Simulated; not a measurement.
# NiN2: the cost of one run

Method: DFT PBE, scalar-relativistic, plane waves, PAW.

The COD entry's cell or inner coordinates are ideal or old and differ from later refinements, so a difference from it is no clean test against experiment.

1 further run of the same task is left out (it didn't finish).

## Step 1: The system as given

The structure is tetragonal, space group I4/mmm (No. 139). Conventional cell: a = 3.321 Å, b = 3.321 Å, c = 4.197 Å, α = 90.00°, β = 90.00°, γ = 90.00°. Ni (site symmetry 4/mmm) has 8 N at 1.96 Å as nearest neighbours. Around N (site symmetry -4m2) lie 4 Ni at 1.96 Å.

Structure file:

```xyz
3
Lattice="-1.6603 1.6603 2.0985 1.6603 -1.6603 2.0985 1.6603 1.6603 -2.0985" Properties=species:S:1:pos:R:3 pbc="T T T"
Ni    0.0000    0.0000    0.0000
N     0.0000    1.6603    1.0493
N     1.6603    0.0000    1.0493
```

(A quick probe on a coarse mesh, which set the mesh and smearing, is not shown.)

## Step 3: Coarse relaxation

Contents of input.yaml:

```yaml
crystal:
  lattice:
    - [-1.6603235062, 1.6603235062, 2.0985168407]
    - [1.6603235062, -1.6603235062, 2.0985168407]
    - [1.6603235062, 1.6603235062, -2.0985168407]
  atoms:
    - { symbol: Ni, position: [0.0, 0.0, 0.0] }
    - { symbol: "N", position: [0.75, 0.25, 0.5] }
    - { symbol: "N", position: [0.25, 0.75, 0.5] }
basis:
  ecutwfc: 420
kpoints:
  mp_grid: { grid: [8, 8, 8] }
hamiltonian:
  xc: pbe
scf:
  occupations: { method: gaussian, width: 0.1 }
  lower_state_search: "off"
output:
  forces: true
  stress: true
  eigenvalues: true
relax:
  adjacent_minimum: "off"
  f_tol: 0.04
  max_steps: 70
  cell: { stress_tol: 0.4 }
```

Run with:

```bash
$ dft run input.yaml --threads 1 --pin off --max-ram 2560MiB --backend cpu --events-out ev --progress --plain --runs-dir out
```

What time and memory should one allow on 1 thread of Arm Neoverse V1, shared host?

About 17 s, with a peak of 0.31 GiB.
